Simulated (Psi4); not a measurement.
# SnCl2F2 (SMILES [F][Sn]([F])([Cl])[Cl]) at BHLYP/def2-SVP (core potential)

What is the energy change on altering one bond length of SnCl2F2 at BHLYP/def2-SVP (core potential)? 

The calculation is run with Psi4 1.11.

5 further runs of the same task are left out: 5 that didn't finish.

### 1 The structure to begin with

SnCl2F2: 5 atoms, total charge 0, spin state singlet. SMILES: `[F][Sn]([F])([Cl])[Cl]`. Geometry: relaxed at PBE0-D4/def2-TZVP.

Bond lengths: F1–Sn2 1.887 Å, Sn2–F3 1.887 Å, Sn2–Cl4 2.271 Å, Sn2–Cl5 2.271 Å. Angles: F1–Sn2–F3 105.5°, F1–Sn2–Cl4 109.3°, F1–Sn2–Cl5 109.3°, F3–Sn2–Cl4 109.2°, F3–Sn2–Cl5 109.2°, Cl4–Sn2–Cl5 114.0°.

### 2 The energy at BHLYP/def2-SVP (core potential)

Input file job.in:

```
memory 2200 MB

molecule {
  F
  Sn 1 1.886624
  F 2 1.886759 1 105.4882
  Cl 2 2.270578 1 109.25108 3 117.3294
  Cl 2 2.270534 1 109.25158 3 -117.33035
  symmetry c1
}

set {
  basis                def2-SVP
  puream               true
  e_convergence        1e-09
  d_convergence        1e-08
  scf_type             pk
  dft_radial_points    99
  dft_spherical_points 590
}

E, wfn = energy("bhhlyp", return_wfn=True)
oeprop(wfn, "WIBERG_LOWDIN_INDICES", "DIPOLE", "MULLIKEN_CHARGES", title="BHHLYP")
print_variables()
```

Command:

```bash
psi4 -i job.in -o job.out -n 1
```

job.out:

```text
Psi4 1.11 release

   => Loading Basis Set <=

    Name: DEF2-SVP
    Role: ORBITAL
    Keyword: BASIS

    !!!  WARNING: ECP capability is in beta. Please check occupations closely.  !!!

         ---------------------------------------------------------
                                   SCF
                              RKS Reference
                        1 Threads,   2098 MiB Core
         ---------------------------------------------------------

  ==> Geometry <==

    Molecular point group: c1
    Full point group: C1

    Geometry (in Angstrom), charge = 0, multiplicity = 1:

       Center              X                  Y                   Z               Mass
    ------------   -----------------  -----------------  -----------------  -----------------
         F           -0.000009059198    -0.150482589603    -2.001121937669    18.998403162730
         SN          -0.000009059198    -0.150482589603    -0.114497937669   119.902201630000
         F           -0.000009059198    -1.968724823688     0.389342019329    18.998403162730
         CL           1.904338228970     0.833662156559     0.634130794569    34.968852682000
         CL          -1.904297322897     0.833671660588     0.634134993564    34.968852682000

  Running in c1 symmetry.

  Rotational constants: A =      0.07203  B =      0.04968  C =      0.04194 [cm^-1]
  Rotational constants: A =   2159.35179  B =   1489.43244  C =   1257.22407 [MHz]
  Nuclear repulsion =  435.160619781104401

  Charge       = 0
  Multiplicity = 1
  Electrons    = 74
  Nalpha       = 37
  Nbeta        = 37

  ==> Algorithm <==

  SCF Algorithm Type is PK.
  DIIS enabled.
  MOM disabled.
  Fractional occupation disabled.
  Guess Type is SAD.
  Energy threshold   = 1.00e-09
  Density threshold  = 1.00e-08
  Integral threshold = 1.00e-12

  ==> Primary Basis <==

  Basis Set: DEF2-SVP
    Blend: DEF2-SVP
    Number of shells: 38
    Number of basis functions: 90
    Number of Cartesian functions: 96
    Spherical Harmonics?: true
    Max angular momentum: 2

  Core potential: DEF2-SVP
    Number of shells: 4
    Number of ECP primitives: 18
    Number of ECP core electrons: 28
    Max angular momentum: 3

  ==> DFT Potential <==

   => LibXC <=

    Version 7.1.2

   => Composite Functional: BHANDHLYP <=

    BHandHLYP Hyb-GGA Exchange-Correlation Functional

    Defined through Gaussian implementation.

    Deriv               =              1
    GGA                 =           TRUE
    Meta                =          FALSE

    Exchange Hybrid     =           TRUE
    MP2 Hybrid          =          FALSE

   => Exchange Functionals <=

    0.5000         Becke 88

   => Exact (HF) Exchange <=

    0.5000               HF

   => Correlation Functionals <=

    1.0000   Lee, Yang & Parr

   => LibXC Density Thresholds  <==

    XC_HYB_GGA_XC_BHANDHLYP:  1.00E-15

   => Molecular Quadrature <=

    Radial Scheme          =       TREUTLER
    Pruning Scheme         =           NONE
    Nuclear Scheme         =       TREUTLER

    Blocking Scheme        =         OCTREE
    BS radius alpha        =              1
    Pruning alpha          =              1
    Radial Points          =             99
    Spherical Points       =            590
    Total Points           =         275598
    Total Blocks           =           2098
    Max Points             =            256
    Max Functions          =             83
    Weights Tolerance      =       1.00E-15

  ==> Integral Setup <==

  Using in-core PK algorithm.
   Calculation information:
      Number of atoms:                   5
      Number of AO shells:              38
      Number of primitives:             83
      Number of atomic orbitals:        96
      Number of basis functions:        90

      Integral cutoff                 1.00e-12
      Number of threads:                 1

  Performing in-core PK
  Using 16773120 doubles for integral storage.
  We computed 208165 shell quartets total.
  Whereas there are 274911 unique shell quartets.

  ==> DiskJK: Disk-Based J/K Matrices <==

    J tasked:                  Yes
    K tasked:                  Yes
    wK tasked:                  No
    Memory [MiB]:             1099
    Schwarz Cutoff:          1E-12

  Cached 100.0% of DFT collocation blocks in 0.463 [GiB].

  Minimum eigenvalue in the overlap matrix is 2.6999066973E-02.
  Reciprocal condition number of the overlap matrix is 7.9775846050E-03.
    Using symmetric orthogonalization.

  ==> Pre-Iterations <==

  SCF Guess: Superposition of Atomic Densities via on-the-fly atomic UHF (no occupation information).

   -------------------------
    Irrep   Nso     Nmo
   -------------------------
     A         90      90
   -------------------------
    Total      90      90
   -------------------------

  ==> Iterations <==

                        Total Energy        Delta E     RMS |[F,P]|

   @RKS iter SAD: -1332.02611142304954   -1.33203e+03   0.00000e+00
   @RKS iter   1: -1333.77658513182541   -1.75047e+00   6.90680e-03 DIIS/ADIIS
   @RKS iter   2: -1333.71618261008575    6.04025e-02   8.71604e-03 DIIS/ADIIS
   @RKS iter   3: -1333.91640205495014   -2.00219e-01   5.77390e-04 DIIS/ADIIS
   @RKS iter   4: -1333.91756102836052   -1.15897e-03   1.35840e-04 DIIS/ADIIS
   @RKS iter   5: -1333.91762068136313   -5.96530e-05   4.37764e-05 DIIS
   @RKS iter   6: -1333.91762881379123   -8.13243e-06   1.29226e-05 DIIS
   @RKS iter   7: -1333.91762945947494   -6.45684e-07   5.06243e-06 DIIS
   @RKS iter   8: -1333.91762954116302   -8.16881e-08   1.29230e-06 DIIS
   @RKS iter   9: -1333.91762954900082   -7.83780e-09   1.74562e-07 DIIS
   @RKS iter  10: -1333.91762954922365   -2.22826e-10   3.68236e-08 DIIS
   @RKS iter  11: -1333.91762954923206   -8.41283e-12   1.23104e-08 DIIS
   @RKS iter  12: -1333.91762954923297   -9.09495e-13   2.82269e-09 DIIS
  Energy and wave function converged.

  ==> Post-Iterations <==

   Electrons on quadrature grid:
      Ntotal   =   74.0000171325 ; deviation = 1.713e-05

    Orbital Energies [Eh]
    ---------------------

    Doubly Occupied:

       1A   -102.807799     2A   -102.807770     3A    -25.301767
       4A    -25.301736     5A     -9.921938     6A     -9.921926
       7A     -7.578639     8A     -7.578630     9A     -7.572491
      10A     -7.572480    11A     -7.572479    12A     -7.572472
      13A     -5.511944    14A     -3.798247    15A     -3.796992
      16A     -3.796367    17A     -1.341909    18A     -1.329404
      19A     -1.268746    20A     -1.259997    21A     -1.259487
      22A     -1.242197    23A     -1.214053    24A     -0.968634
      25A     -0.952984    26A     -0.637445    27A     -0.543754
      28A     -0.535370    29A     -0.535137    30A     -0.510248
      31A     -0.502933    32A     -0.493723    33A     -0.464475
      34A     -0.431479    35A     -0.429880    36A     -0.422881
      37A     -0.418438

    Virtual:

      38A     -0.077652    39A      0.036935    40A      0.049043
      41A      0.068712    42A      0.148447    43A      0.218109
      44A      0.260872    45A      0.268385    46A      0.365806
      47A      0.387600    48A      0.472083    49A      0.509746
      50A      0.554149    51A      0.627030    52A      0.670358
      53A      0.817034    54A      0.824903    55A      0.826459
      56A      0.829918    57A      0.832099    58A      0.864350
      59A      0.867248    60A      0.873077    61A      0.917737
      62A      0.947003    63A      0.984650    64A      1.006297
      65A      1.013323    66A      1.096288    67A      1.272755
      68A      1.275801    69A      1.290631    70A      1.336494
      71A      1.360941    72A      1.366558    73A      1.452681
      74A      1.474984    75A      1.769777    76A      1.799875
      77A      3.178909    78A      3.199503    79A      3.202527
      80A      3.205369    81A      3.210856    82A      3.237023
      83A      3.241473    84A      3.273057    85A      3.333304
      86A      3.340550    87A     15.288154    88A     15.344877
      89A     15.350710    90A     51.806581

    Final Occupation by Irrep:
              A
    DOCC [    37 ]
    NA   [    37 ]
    NB   [    37 ]

  @RKS Final Energy: -1333.91762954923297

   => Energetics <=

    Nuclear Repulsion Energy =            435.1606197811044012
    One-Electron Energy =               -2792.6116168852158808
    Two-Electron Energy =                1072.8401127054660265
    DFT Exchange-Correlation Energy =     -49.3067451505872967
    Empirical Dispersion Energy =           0.0000000000000000
    VV10 Nonlocal Energy =                  0.0000000000000000
    Total Energy =                      -1333.9176295492329700

Computation Completed

Properties will be evaluated at   0.000000,   0.000000,   0.000000 [a0]

Properties computed using the SCF density matrix

 Multipole Moments:

 ------------------------------------------------------------------------------------
     Multipole            Electronic (a.u.)      Nuclear  (a.u.)        Total (a.u.)
 ------------------------------------------------------------------------------------

 L = 1.  Multiply by 2.5417464519 to convert [e a0] to [Debye]
 Dipole X            :         -0.0007053            0.0006293           -0.0000760
 Dipole Y            :        -10.7561362           11.2650188            0.5088826
 Dipole Z            :         -8.1842127            8.5709369            0.3867242
 Magnitude           :                                                    0.6391534

 ------------------------------------------------------------------------------------

	total time  =          7 seconds =       0.12 minutes

Properties will be evaluated at   0.000000,   0.000000,   0.000000 [a0]

Properties computed using the BHHLYP density matrix

 Multipole Moments:

 ------------------------------------------------------------------------------------
     Multipole            Electronic (a.u.)      Nuclear  (a.u.)        Total (a.u.)
 ------------------------------------------------------------------------------------

 L = 1.  Multiply by 2.5417464519 to convert [e a0] to [Debye]
 Dipole X            :         -0.0007053            0.0006293           -0.0000760
 Dipole Y            :        -10.7561362           11.2650188            0.5088826
 Dipole Z            :         -8.1842127            8.5709369            0.3867242
 Magnitude           :                                                    0.6391534

 ------------------------------------------------------------------------------------
  Mulliken Charges: (a.u.)
   Center  Symbol    Alpha    Beta     Spin     Total
       1     F     4.72548  4.72548  0.00000 -0.45096
       2    SN    10.32787 10.32787  0.00000  1.34425
       3     F     4.72548  4.72548  0.00000 -0.45097
       4    CL     8.61059  8.61059  0.00000 -0.22117
       5    CL     8.61058  8.61058  0.00000 -0.22115

   Total alpha = 37.00000, Total beta = 37.00000, Total charge = -0.00000

  Wiberg Bond Indices using Orthogonal Lowdin Orbitals:

  Irrep: 1 Size: 5 x 5

                 1                   2                   3                   4                   5

    1     0.00000000000000     1.12430841405726     0.02407142824514     0.03305277952076     0.03305276018310
    2     1.12430841405726     0.00000000000000     1.12419421500150     1.39432027498078     1.39436705055779
    3     0.02407142824514     1.12419421500150     0.00000000000000     0.03305402141420     0.03305393621012
    4     0.03305277952076     1.39432027498078     0.03305402141420     0.00000000000000     0.04958858772272
    5     0.03305276018310     1.39436705055779     0.03305393621012     0.04958858772272     0.00000000000000

  Atomic Valences:

 #  #
 Irrep: 1
      1:    1.214485382006266
      2:    5.037189954597341
      3:    1.214373600870966
      4:    1.510015663638472
      5:    1.510062334673734

  Variable Map:
  ----------------------------------------------------------------------------
  "CURRENT ENERGY"              =>   -1333.917629549233
  "CURRENT REFERENCE ENERGY"    =>   -1333.917629549233
  "DD SOLVATION ENERGY"         =>       0.000000000000
  "DFT FUNCTIONAL TOTAL ENERGY" =>   -1333.917629549233
  "DFT TOTAL ENERGY"            =>   -1333.917629549233
  "DFT VV10 ENERGY"             =>       0.000000000000
  "DFT XC ENERGY"               =>     -49.306745150587
  "GRID ELECTRONS ALPHA"        =>      37.000008566237
  "GRID ELECTRONS BETA"         =>      37.000008566237
  "GRID ELECTRONS TOTAL"        =>      74.000017132474
  "NUCLEAR REPULSION ENERGY"    =>     435.160619781104
  "ONE-ELECTRON ENERGY"         =>   -2792.611616885216
  "PCM POLARIZATION ENERGY"     =>       0.000000000000
  "PE ENERGY"                   =>       0.000000000000
  "SCF ITERATION ENERGY"        =>   -1333.917629549233
  "SCF ITERATIONS"              =>      12.000000000000
  "SCF TOTAL ENERGY"            =>   -1333.917629549233
  "TWO-ELECTRON ENERGY"         =>    1072.840112705466
  "XC GRID RADIAL POINTS"       =>      99.000000000000
  "XC GRID SPHERICAL POINTS"    =>     590.000000000000
  "XC GRID TOTAL POINTS"        =>  275598.000000000000

  Array Variable Map:
  ----------------------------------------------------------------------------
  "BHHLYP DIPOLE"               =>      -0.000075999078 ... 0.386724195997 1 by 3
  "CURRENT DIPOLE"              =>      -0.000075999078 ... 0.386724195997 1 by 3
  "SCF DIPOLE"                  =>      -0.000075999078 ... 0.386724195997 1 by 3
  "SCF TOTAL ENERGIES"          =>   -1332.026111423050 ... -1333.917629549233 1 by 13

    Psi4 run time: 0:00:06.78
```

Wall time 7.8 s (1 thread of Intel Xeon 6975P-C (Granite Rapids), shared host); peak memory 0.82 GiB.

(Continued in part 2 of 2.)
